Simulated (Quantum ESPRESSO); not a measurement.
# Li3Mg (P4/mmm) in Quantum ESPRESSO: reference runs

Reference runs on Li3Mg: the cell as given.

Program: Quantum ESPRESSO 7.5. These are calculated values, not measurements. Logs are shortened: lines on timing, memory, paths and dates and some standing lists are left out, and cuts for length are marked.

## 1. The crystal as given

It takes space group P4/mmm (No. 123, tetragonal). The conventional cell has a = 4.899 Å, b = 4.899 Å, c = 3.843 Å, α = 90.00°, β = 90.00°, γ = 90.00°. Li (site symmetry mmm) has 2 Mg at 2.45 Å as nearest neighbours. Li (site symmetry 4/mmm) has 8 Li at 3.11 Å as nearest neighbours. Mg (site symmetry 4/mmm) has 4 Li at 2.45 Å as nearest neighbours.

The cell was built by a generator and needn't be a form met in nature.

## 2. Single point, PBE

File pw.in:

```
&CONTROL
  calculation = 'scf'
  prefix = 'pwscf'
  outdir = './tmp'
  pseudo_dir = './pseudo'
  tprnfor = .true.
  tstress = .true.
  disk_io = 'nowf'
/
&SYSTEM
  ibrav = 0
  nat = 4
  ntyp = 2
  ecutwfc = 55
  ecutrho = 440
  nbnd = 11
  occupations = 'smearing'
  smearing = 'fd'
  degauss = 0.00367493
/
&ELECTRONS
  conv_thr = 8d-10
  electron_maxstep = 120
  mixing_beta = 0.5
/
ATOMIC_SPECIES
Li     6.9400 li_pbe_v1.4.uspp.F.UPF
Mg    24.3050 Mg.pbe-n-kjpaw_psl.0.3.0.UPF
CELL_PARAMETERS angstrom
   4.8987744800    0.0000000000    0.0000000000
   0.0000000000    4.8987744800    0.0000000000
   0.0000000000    0.0000000000    3.8427712900
ATOMIC_POSITIONS crystal
Li     0.0000000000    0.5000000000    0.0000000000
Li     0.5000000000    0.0000000000    0.0000000000
Li     0.0000000000    0.0000000000    0.5000000000
Mg     0.5000000000    0.5000000000    0.0000000000
K_POINTS automatic
6 6 7 0 0 0
```

Potentials or basis: SSSP 1.3 efficiency PBE.

The run is started by

```sh
> OMP_NUM_THREADS=1 pw.x -in pw.in > pw.out
```

pw.out:

```text
This program is part of the open-source Quantum ESPRESSO suite
     for quantum simulation of materials; please cite
         "P. Giannozzi et al., J. Phys.:Condens. Matter 21 395502 (2009);
         "P. Giannozzi et al., J. Phys.:Condens. Matter 29 465901 (2017);
         "P. Giannozzi et al., J. Chem. Phys. 152 154105 (2020);
     in publications or presentations arising from this work. More details at

     file Mg.pbe-n-kjpaw_psl.0.3.0.UPF: wavefunction(s)  3S renormalized
     Message from routine setup:
     using ibrav=0 with symmetry is DISCOURAGED, use correct ibrav instead

     G-vector sticks info
     --------------------
     sticks:   dense  smooth     PW     G-vecs:    dense   smooth      PW
     Sum        2997    1489    437                96981    34227    5423

     Using Slab Decomposition

     bravais-lattice index     =            0
     lattice parameter (alat)  =       9.2573  a.u.
     unit-cell volume          =     622.3233 (a.u.)^3
     number of atoms/cell      =            4
     number of atomic types    =            2
     number of electrons       =        11.00
     number of Kohn-Sham states=           11
     kinetic-energy cutoff     =      55.0000  Ry
     charge density cutoff     =     440.0000  Ry
     scf convergence threshold =      8.0E-10
     mixing beta               =       0.5000
     number of iterations used =            8  plain     mixing
     Exchange-correlation= SLA  PW   PBX  PBC
                           (   1   4   3   4   0   0   0)

     celldm(1)=   9.257342  celldm(2)=   0.000000  celldm(3)=   0.000000
     celldm(4)=   0.000000  celldm(5)=   0.000000  celldm(6)=   0.000000

     crystal axes: (cart. coord. in units of alat)
               a(1) = (   1.000000   0.000000   0.000000 )
               a(2) = (   0.000000   1.000000   0.000000 )
               a(3) = (   0.000000   0.000000   0.784435 )

     reciprocal axes: (cart. coord. in units 2 pi/alat)
               b(1) = (  1.000000  0.000000  0.000000 )
               b(2) = (  0.000000  1.000000  0.000000 )
               b(3) = (  0.000000  0.000000  1.274803 )

     PseudoPot. # 1 for Li read from file:
     li_pbe_v1.4.uspp.F.UPF
     Pseudo is Ultrasoft, Zval =  3.0
     Generated by new atomic code, or converted to UPF format
     Using radial grid of  751 points,  5 beta functions with:
                l(1) =   0
                l(2) =   0
                l(3) =   0
                l(4) =   1
                l(5) =   1
     Q(r) pseudized with 10 coefficients,  rinner =    1.150   1.150   1.150

     PseudoPot. # 2 for Mg read from file:
     Mg.pbe-n-kjpaw_psl.0.3.0.UPF
     Pseudo is Projector augmented-wave + core cor, Zval =  2.0
     Generated using "atomic" code by A. Dal Corso  v.5.0.99 svn rev. 10869
     Shape of augmentation charge: PSQ
     Using radial grid of 1129 points,  4 beta functions with:
                l(1) =   0
                l(2) =   0
                l(3) =   1
                l(4) =   1
     Q(r) pseudized with 0 coefficients

     atomic species   valence    mass     pseudopotential
     Li                3.00     6.94000     Li( 1.00)
     Mg                2.00    24.30500     Mg( 1.00)

     16 Sym. Ops., with inversion, found

   Cartesian axes

     site n.     atom                  positions (alat units)
         1        Li     tau(   1) = (   0.0000000   0.5000000   0.0000000  )
         2        Li     tau(   2) = (   0.5000000   0.0000000   0.0000000  )
         3        Li     tau(   3) = (   0.0000000   0.0000000   0.3922176  )
         4        Mg     tau(   4) = (   0.5000000   0.5000000   0.0000000  )

     number of k points=    40  Fermi-Dirac smearing, width (Ry)=  0.0037
                       cart. coord. in units 2pi/alat
        k(    1) = (   0.0000000   0.0000000   0.0000000), wk =   0.0079365
        k(    2) = (   0.0000000   0.0000000   0.1821146), wk =   0.0158730
        k(    3) = (   0.0000000   0.0000000   0.3642293), wk =   0.0158730
        k(    4) = (   0.0000000   0.0000000   0.5463439), wk =   0.0158730
        k(    5) = (   0.0000000   0.1666667   0.0000000), wk =   0.0317460
        k(    6) = (   0.0000000   0.1666667   0.1821146), wk =   0.0634921
[... 32 lines left out ...]
        k(   39) = (  -0.5000000  -0.5000000   0.3642293), wk =   0.0158730
        k(   40) = (  -0.5000000  -0.5000000   0.5463439), wk =   0.0158730

     Dense  grid:    96981 G-vectors     FFT dimensions: (  64,  64,  50)

     Smooth grid:    34227 G-vectors     FFT dimensions: (  45,  45,  36)

     Initial potential from superposition of free atoms

     starting charge       9.6468, renormalised to      11.0000
     Starting wfcs are   19 randomized atomic wfcs

     Self-consistent Calculation

     iteration #  1     ecut=    55.00 Ry     beta= 0.50
     Davidson diagonalization with overlap
     ethr =  1.00E-02,  avg # of iterations =  3.2

     total energy              =     -76.94475972 Ry
     estimated scf accuracy    <       0.32950906 Ry
[... 54 lines left out ...]
     total energy              =     -76.92716911 Ry
     estimated scf accuracy    <       0.00000003 Ry

     iteration # 10     ecut=    55.00 Ry     beta= 0.50
     Davidson diagonalization with overlap
     c_bands:  1 eigenvalues not converged
     ethr =  2.57E-10,  avg # of iterations =  9.3

     total energy              =     -76.92716920 Ry
     estimated scf accuracy    <          7.6E-09 Ry

     iteration # 11     ecut=    55.00 Ry     beta= 0.50
     Davidson diagonalization with overlap
     ethr =  6.89E-11,  avg # of iterations =  4.6
[... 11 lines left out ...]
     iteration # 13     ecut=    55.00 Ry     beta= 0.50
     Davidson diagonalization with overlap
     ethr =  1.20E-11,  avg # of iterations =  3.2

     End of self-consistent calculation

          k = 0.0000 0.0000 0.0000 (  4253 PWs)   bands (ev):

   -45.6068 -45.5589 -45.5568  -3.1995   1.1110   1.1110   3.3099   4.2466
     4.7009   6.3668   6.3668
[... 173 lines left out ...]
   -45.6055 -45.5579 -45.5578  -0.5465   0.6066   1.1747   1.7077   2.3713
     2.9807   3.4308   4.6750

          k =-0.5000-0.5000 0.0000 (  4352 PWs)   bands (ev):

   -45.6058 -45.5581 -45.5581  -1.8332  -0.0157  -0.0157   0.0818   7.4127
     7.4127   7.7527   8.0188

          k =-0.5000-0.5000 0.1821 (  4312 PWs)   bands (ev):

   -45.6058 -45.5581 -45.5581  -1.6482   0.1504   0.1504   0.2154   5.5905
     5.9705   5.9705   6.8727

          k =-0.5000-0.5000 0.3642 (  4304 PWs)   bands (ev):

   -45.6056 -45.5579 -45.5579  -1.1196   0.5790   0.6459   0.6459   3.6000
     4.2200   4.2200   5.3071

          k =-0.5000-0.5000 0.5463 (  4260 PWs)   bands (ev):

   -45.6055 -45.5578 -45.5578  -0.4261   0.9877   1.4365   1.4365   2.1631
     2.7750   2.7750   4.2543

     the Fermi energy is     1.1513 ev

!    total energy              =     -76.92716920 Ry
     estimated scf accuracy    <          1.1E-10 Ry
     smearing contrib. (-TS)   =      -0.00105171 Ry
     internal energy E=F+TS    =     -76.92611750 Ry

     The total energy is F=E-TS. E is the sum of the following terms:
     one-electron contribution =     -29.94841696 Ry
     hartree contribution      =      11.96477888 Ry
     xc contribution           =     -11.68982679 Ry
     ewald contribution        =     -15.93751238 Ry
     one-center paw contrib.   =     -31.31514024 Ry

     convergence has been achieved in  13 iterations

     Forces acting on atoms (cartesian axes, Ry/au):

     atom    1 type  1   force =     0.00000000    0.00000000    0.00000000
     atom    2 type  1   force =     0.00000000    0.00000000    0.00000000
     atom    3 type  1   force =     0.00000000    0.00000000    0.00000000
     atom    4 type  2   force =     0.00000000    0.00000000    0.00000000

     Total force =     0.000000     Total SCF correction =     0.000000

     Computing stress (Cartesian axis) and pressure

          total   stress  (Ry/bohr**3)                   (kbar)     P=       23.17
   0.00040925   0.00000000   0.00000000           60.20        0.00        0.00
   0.00000000   0.00040925   0.00000000            0.00       60.20        0.00
   0.00000000   0.00000000  -0.00034596            0.00        0.00      -50.89

=------------------------------------------------------------------------------=
   JOB DONE.
=------------------------------------------------------------------------------=
```

It took 27 s on 1 thread of Intel Xeon Platinum 8488C (Sapphire Rapids), shared host; peak memory 0.18 GiB.

What came out:

- Free energy: -1046.6475 eV
- Pressure: 2.3 GPa
- Band gap on the k mesh: none (metal or under the smearing width)
